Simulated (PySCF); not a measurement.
# C2H9SSi+ (SMILES C[S+](C)[SiH3]): MP2/def2-TZVP

Aim: the vertical ionisation energy of C2H9SSi+ at MP2/def2-TZVP, from 2 runs. 

The calculation is run with PySCF 2.14.0.

## Step 1: The molecule

C2H9SSi+ has 13 atoms, charge +1, and is taken as a singlet. SMILES: `C[S+](C)[SiH3]`. The coordinates come from a GFN2-xTB relaxation.

Bond lengths: C1–S2 1.814 Å, S2–C3 1.814 Å, S2–Si4 2.312 Å, C1–H5 1.087 Å, C1–H6 1.086 Å, C1–H7 1.086 Å, C3–H8 1.087 Å, C3–H9 1.085 Å, C3–H10 1.086 Å, Si4–H11 1.461 Å, Si4–H12 1.455 Å, Si4–H13 1.454 Å. Some angles: C1–S2–C3 100.3°, C1–S2–Si4 101.3°, C3–S2–Si4 101.3°, S2–C1–H5 108.1°, S2–C1–H6 107.8°, S2–C1–H7 110.8°, S2–C3–H8 108.1°, S2–C3–H9 107.9°, S2–C3–H10 110.8°, S2–Si4–H11 100.1°.

## Step 2: The energy at MP2/def2-TZVP

job.py reads:

```python
from pyscf import gto, mp

system = gto.M(
    atom='''
C       -0.295960       1.637980      -0.179200
S        0.681720       0.171980      -0.611020
C        1.280650      -0.312820       1.031440
Si      -0.980980      -1.394850      -0.967850
H        0.387810       2.411290       0.160490
H       -0.799610       1.978630      -1.078590
H       -1.018580       1.405240       0.596720
H        1.979070       0.446510       1.373290
H        1.804660      -1.257950       0.929230
H        0.455630      -0.408930       1.730330
H       -1.743950      -1.246380       0.268810
H       -1.584180      -0.837150      -2.168300
H       -0.166270      -2.593550      -1.085350
''',
    charge=1,
    basis='def2-tzvp',
    verbose=4,
    max_memory=1860,
)

mf = system.RHF()
mf.conv_tol = 1e-10
mf.kernel()
if not mf.converged:
    mf = mf.newton().run(mf.mo_coeff, mf.mo_occ)

pt = mp.MP2(mf, frozen=12).run()
e_tot = pt.e_tot
print('E = %.10f Eh' % e_tot)
```

On the command line:

```
$ OMP_NUM_THREADS=1 python job.py
```

The log of the run:

```text
PySCF version 2.14.0

[INPUT] num. atoms = 13
[INPUT] num. electrons = 50
[INPUT] charge = 1
[INPUT] spin (= nelec alpha-beta = 2S) = 0
[INPUT] symmetry False subgroup None
[INPUT] Mole.unit = angstrom
[INPUT] Symbol           X                Y                Z      unit          X                Y                Z       unit  Magmom
[INPUT]  1 C     -0.295960000000   1.637980000000  -0.179200000000 AA   -0.559283343826   3.095333597515  -0.338638921522 Bohr   0.0
[INPUT]  2 S      0.681720000000   0.171980000000  -0.611020000000 AA    1.288264093638   0.324995098903  -1.154660456632 Bohr   0.0
[INPUT]  3 C      1.280650000000  -0.312820000000   1.031440000000 AA    2.420077761424  -0.591144126286   1.949139113921 Bohr   0.0
[INPUT]  4 Si    -0.980980000000  -1.394850000000  -0.967850000000 AA   -1.853783533676  -2.635884484850  -1.828971429660 Bohr   0.0
[INPUT]  5 H      0.387810000000   2.411290000000   0.160490000000 AA    0.732854688368   4.556677706902   0.303282145731 Bohr   0.0
[INPUT]  6 H     -0.799610000000   1.978630000000  -1.078590000000 AA   -1.511043906463   3.739068801848  -2.038239700695 Bohr   0.0
[INPUT]  7 H     -1.018580000000   1.405240000000   0.596720000000 AA   -1.924837235959   2.655518739284   1.127637373050 Bohr   0.0
[INPUT]  8 H      1.979070000000   0.446510000000   1.373290000000 AA    3.739900281343   0.843781611880   2.595141989604 Bohr   0.0
[INPUT]  9 H      1.804660000000  -1.257950000000   0.929230000000 AA    3.410313147958  -2.377180978397   1.755990206730 Bohr   0.0
[INPUT] 10 H      0.455630000000  -0.408930000000   1.730330000000 AA    0.861015914136  -0.772765704118   3.269849805119 Bohr   0.0
[INPUT] 11 H     -1.743950000000  -1.246380000000   0.268810000000 AA   -3.295587874935  -2.355316847135   0.507977279544 Bohr   0.0
[INPUT] 12 H     -1.584180000000  -0.837150000000  -2.168300000000 AA   -2.993666332013  -1.581984225180  -4.097493155894 Bohr   0.0
[INPUT] 13 H     -0.166270000000  -2.593550000000  -1.085350000000 AA   -0.314204762731  -4.901099190366  -2.051014249297 Bohr   0.0

nuclear repulsion = 234.537297725398
number of shells = 84
number of NR pGTOs = 290
number of NR cGTOs = 190
basis = def2-tzvp
ecp = {}

******** <class 'pyscf.scf.hf.RHF'> ********
method = RHF
initial guess = minao
damping factor = 0
level_shift factor = 0
DIIS = <class 'pyscf.scf.diis.CDIIS'>
diis_start_cycle = 1
diis_space = 8
diis_damp = 0
SCF conv_tol = 1e-10
SCF conv_tol_grad = None
SCF max_cycles = 50
direct_scf = True
direct_scf_tol = 1e-13
Set gradient conv threshold to 1e-05
Initial guess from minao.
init E= -767.664394321747
  HOMO = -0.307010803584106  LUMO = 0.0342098861430031  gap/eV = 9.28509
cycle= 1 E= -767.172996934758  delta_E= 0.491  |g|= 0.461  |ddm|= 2.36
  HOMO = -0.6556464944689  LUMO = -0.122741546199855  gap/eV = 14.50108
cycle= 2 E= -767.251222611654  delta_E= -0.0782  |g|= 0.181  |ddm|= 0.515
  HOMO = -0.602495440050202  LUMO = -0.0838465934774071  gap/eV = 14.11315
cycle= 3 E= -767.260043908983  delta_E= -0.00882  |g|= 0.046  |ddm|= 0.152
  HOMO = -0.604741011195991  LUMO = -0.0775622529492885  gap/eV = 14.34526
cycle= 4 E= -767.261107644002  delta_E= -0.00106  |g|= 0.00932  |ddm|= 0.0632
  HOMO = -0.607078224061453  LUMO = -0.0793153042031918  gap/eV = 14.36116
cycle= 5 E= -767.261149742858  delta_E= -4.21e-05  |g|= 0.00299  |ddm|= 0.0115
  HOMO = -0.607239779586862  LUMO = -0.0792924201559941  gap/eV = 14.36618
cycle= 6 E= -767.261154817585  delta_E= -5.07e-06  |g|= 0.000915  |ddm|= 0.00394
  HOMO = -0.607398765487037  LUMO = -0.0792911544829522  gap/eV = 14.37054
cycle= 7 E= -767.261155448389  delta_E= -6.31e-07  |g|= 0.000247  |ddm|= 0.00179
  HOMO = -0.607395292543437  LUMO = -0.0792953110975638  gap/eV = 14.37033
cycle= 8 E= -767.261155492817  delta_E= -4.44e-08  |g|= 7.4e-05  |ddm|= 0.000443
  HOMO = -0.607409750816757  LUMO = -0.0793021247502672  gap/eV = 14.37054
cycle= 9 E= -767.26115549613  delta_E= -3.31e-09  |g|= 1.45e-05  |ddm|= 0.000139
  HOMO = -0.607408139040299  LUMO = -0.0793025756445012  gap/eV = 14.37048
cycle= 10 E= -767.261155496272  delta_E= -1.42e-10  |g|= 4.43e-06  |ddm|= 3.36e-05
  HOMO = -0.607408910238814  LUMO = -0.0793025505492082  gap/eV = 14.37051
cycle= 11 E= -767.261155496285  delta_E= -1.3e-11  |g|= 9.07e-07  |ddm|= 1.02e-05
  HOMO = -0.607408934082077  LUMO = -0.0793027467372021  gap/eV = 14.37050
Extra cycle  E= -767.261155496286  delta_E= -6.82e-13  |g|= 3.52e-07  |ddm|= 1.56e-06
converged SCF energy = -767.261155496286

******** <class 'pyscf.mp.mp2.RMP2'> ********
nocc = 13, nmo = 178
frozen orbitals 12
E(RMP2) = -767.887213288556  E_corr = -0.626057792270099
E(SCS-RMP2) = -767.900183798977  E_corr = -0.639028302691706
E_corr(same-spin) = -0.129508901575861
E_corr(oppo-spin) = -0.496548890694238
E = -767.8872132886 Eh
```

Run time: 24 s. Hardware: 1 thread of Arm Neoverse V1, shared host; peak memory 1.7 GiB.

## Step 3: Doublet [C2H9SSi]2+

job.py reads:

```python
from pyscf import gto, scf, mp

system = gto.M(
    atom='''
C   -0.295960   1.637980  -0.179200
S    0.681720   0.171980  -0.611020
C    1.280650  -0.312820   1.031440
Si  -0.980980  -1.394850  -0.967850
H    0.387810   2.411290   0.160490
H   -0.799610   1.978630  -1.078590
H   -1.018580   1.405240   0.596720
H    1.979070   0.446510   1.373290
H    1.804660  -1.257950   0.929230
H    0.455630  -0.408930   1.730330
H   -1.743950  -1.246380   0.268810
H   -1.584180  -0.837150  -2.168300
H   -0.166270  -2.593550  -1.085350
''',
    verbose=3,
    charge=2,
    basis='def2-tzvp',
    spin=1,
    max_memory=1860,
)

mf = scf.UHF(system)
mf.conv_tol = 1e-10
mf.kernel()
if not mf.converged:
    mf = mf.newton().run(mf.mo_coeff, mf.mo_occ)

pt = mp.MP2(mf, frozen=12).run()
energy = pt.e_tot
print('Final energy', energy)
```

On the command line:

```
$ OMP_NUM_THREADS=1 python job.py
```

The log of the run:

```text
converged SCF energy = -766.710917324537  <S^2> = 0.76507303  2S+1 = 2.0150167
E(UMP2) = -767.299513839412  E_corr = -0.588596514874509
E(SCS-UMP2) = -767.313080632391  E_corr = -0.60216330785424
Final energy -767.2995138394117
```

Wall time 1.7 min (1 thread of Arm Neoverse V1, shared host); peak memory 2.6 GiB.

## Step 4: Results

Level: MP2/def2-TZVP, 12 core orbitals frozen.

| quantity | value |
| --- | --- |
| singlet C2H9SSi+: total energy | -767.88721 Eh |
| singlet C2H9SSi+: HOMO energy (Hartree–Fock orbitals) | -16.53 eV |
| singlet C2H9SSi+: LUMO energy (Hartree–Fock orbitals) | -2.16 eV |
| singlet C2H9SSi+: HOMO–LUMO gap (Hartree–Fock orbitals) | 14.37 eV |
| singlet C2H9SSi+: correlation energy (12 core orbitals frozen) | -626.1 mEh |
| doublet [C2H9SSi]2+: total energy | -767.29951 Eh |
| doublet [C2H9SSi]2+: HOMO energy (Hartree–Fock orbitals) (highest over α and β) | -23.63 eV |
| doublet [C2H9SSi]2+: LUMO energy (Hartree–Fock orbitals) (lowest over α and β) | -13.45 eV |
| doublet [C2H9SSi]2+: correlation energy (12 core orbitals frozen) | -588.6 mEh |
| doublet [C2H9SSi]2+: ⟨S²⟩ of the reference determinant | 0.765 |
| vertical ionisation energy (to the doublet dication) | 15.992 eV |

In words: The vertical ionisation energy comes to 15.99 eV (369 kcal/mol). Mulliken charges (singlet C2H9SSi+) of the mean-field density run from -0.34 on C1 to +0.27 on Si4; they depend strongly on the basis.
